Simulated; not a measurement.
Task: energies of removing a hydrogen of C2H7BBrN, SMILES CNBCBr, with the program, Python API. Give the script and its output. Level of theory (for the species named): B3LYP, cc-pVDZ basis, multiplicity 1.

Contents of `c2h7bbrn.xyz`:
```text
12

C    -1.02400    0.73980    0.96200
N     0.25340    0.21130    1.16700
B     0.91660   -0.03200   -0.18870
C     0.55020   -1.20340   -1.13210
Br   -0.09460   -0.48800   -2.84090
H    -1.54380    1.01280    1.93180
H    -0.98660    1.74210    0.38420
H    -1.68800    0.08130    0.40560
H     0.82770    0.94850    1.71820
H     1.90200    0.60470   -0.45030
H    -0.37650   -1.76740   -0.64400
H     1.34070   -1.90480   -1.27880
```

The script, `c2h7bbrn_bde.py`:
```python
import dft


def energy(molecule, charge=0, unpaired=0):
    calc = molecule.calculation().basis(gaussian="cc-pVDZ").functional("b3lyp")
    if charge:
        calc = calc.charge(charge)
    if unpaired:
        calc = calc.spin("collinear", total=unpaired)
    report = calc.run(threads=1).report
    if report["published_state_doubts"]:
        print("  doubts:", report["published_state_doubts"])
    return report["free_energy_ev"]

def without(molecule, index):
    rest = dft.Crystal.molecule()
    for i, site in enumerate(molecule.cartesian_sites):
        if i != index:
            rest = rest.atom(site.symbol, site.position_ang)
    return rest

geometry = dft.Crystal.molecule_from_extxyz("c2h7bbrn.xyz")

whole = energy(geometry, 0)
hydrogen = energy(dft.Crystal.molecule().atom("H", (0, 0, 0)), 0, 1)
print(f"E(molecule) = {whole:.5f} eV, E(H) = {hydrogen:.5f} eV")
for index in [7, 8, 9]:
    radical = energy(without(geometry, index), 0, 1)
    print(f"H{index}: homolysis {(radical + hydrogen - whole):.3f} eV")
```

`python c2h7bbrn_bde.py` gives:
```text
E(molecule) = -74400.88159 eV, E(H) = -13.63992 eV
H7: homolysis 4.773 eV
H8: homolysis 4.235 eV
H9: homolysis 4.623 eV
```

Reading the output:
- Total energies depend on the basis set; only differences at equal settings carry meaning.
- The geometry is a force-field or estimated start, not a minimum of this method, and the basis set is short of its limit. All parts are taken at fixed geometry, without zero-point energy.
- b3lyp holds the VWN-RPA fit, as in Gaussian; the form of ORCA and Turbomole is b3lyp5.
- The spin-orbit lowering of heavy atoms is left out.
- Finished in 41 s on 1 thread of Arm Neoverse V1 (shared host), peak memory 0.42 GiB.
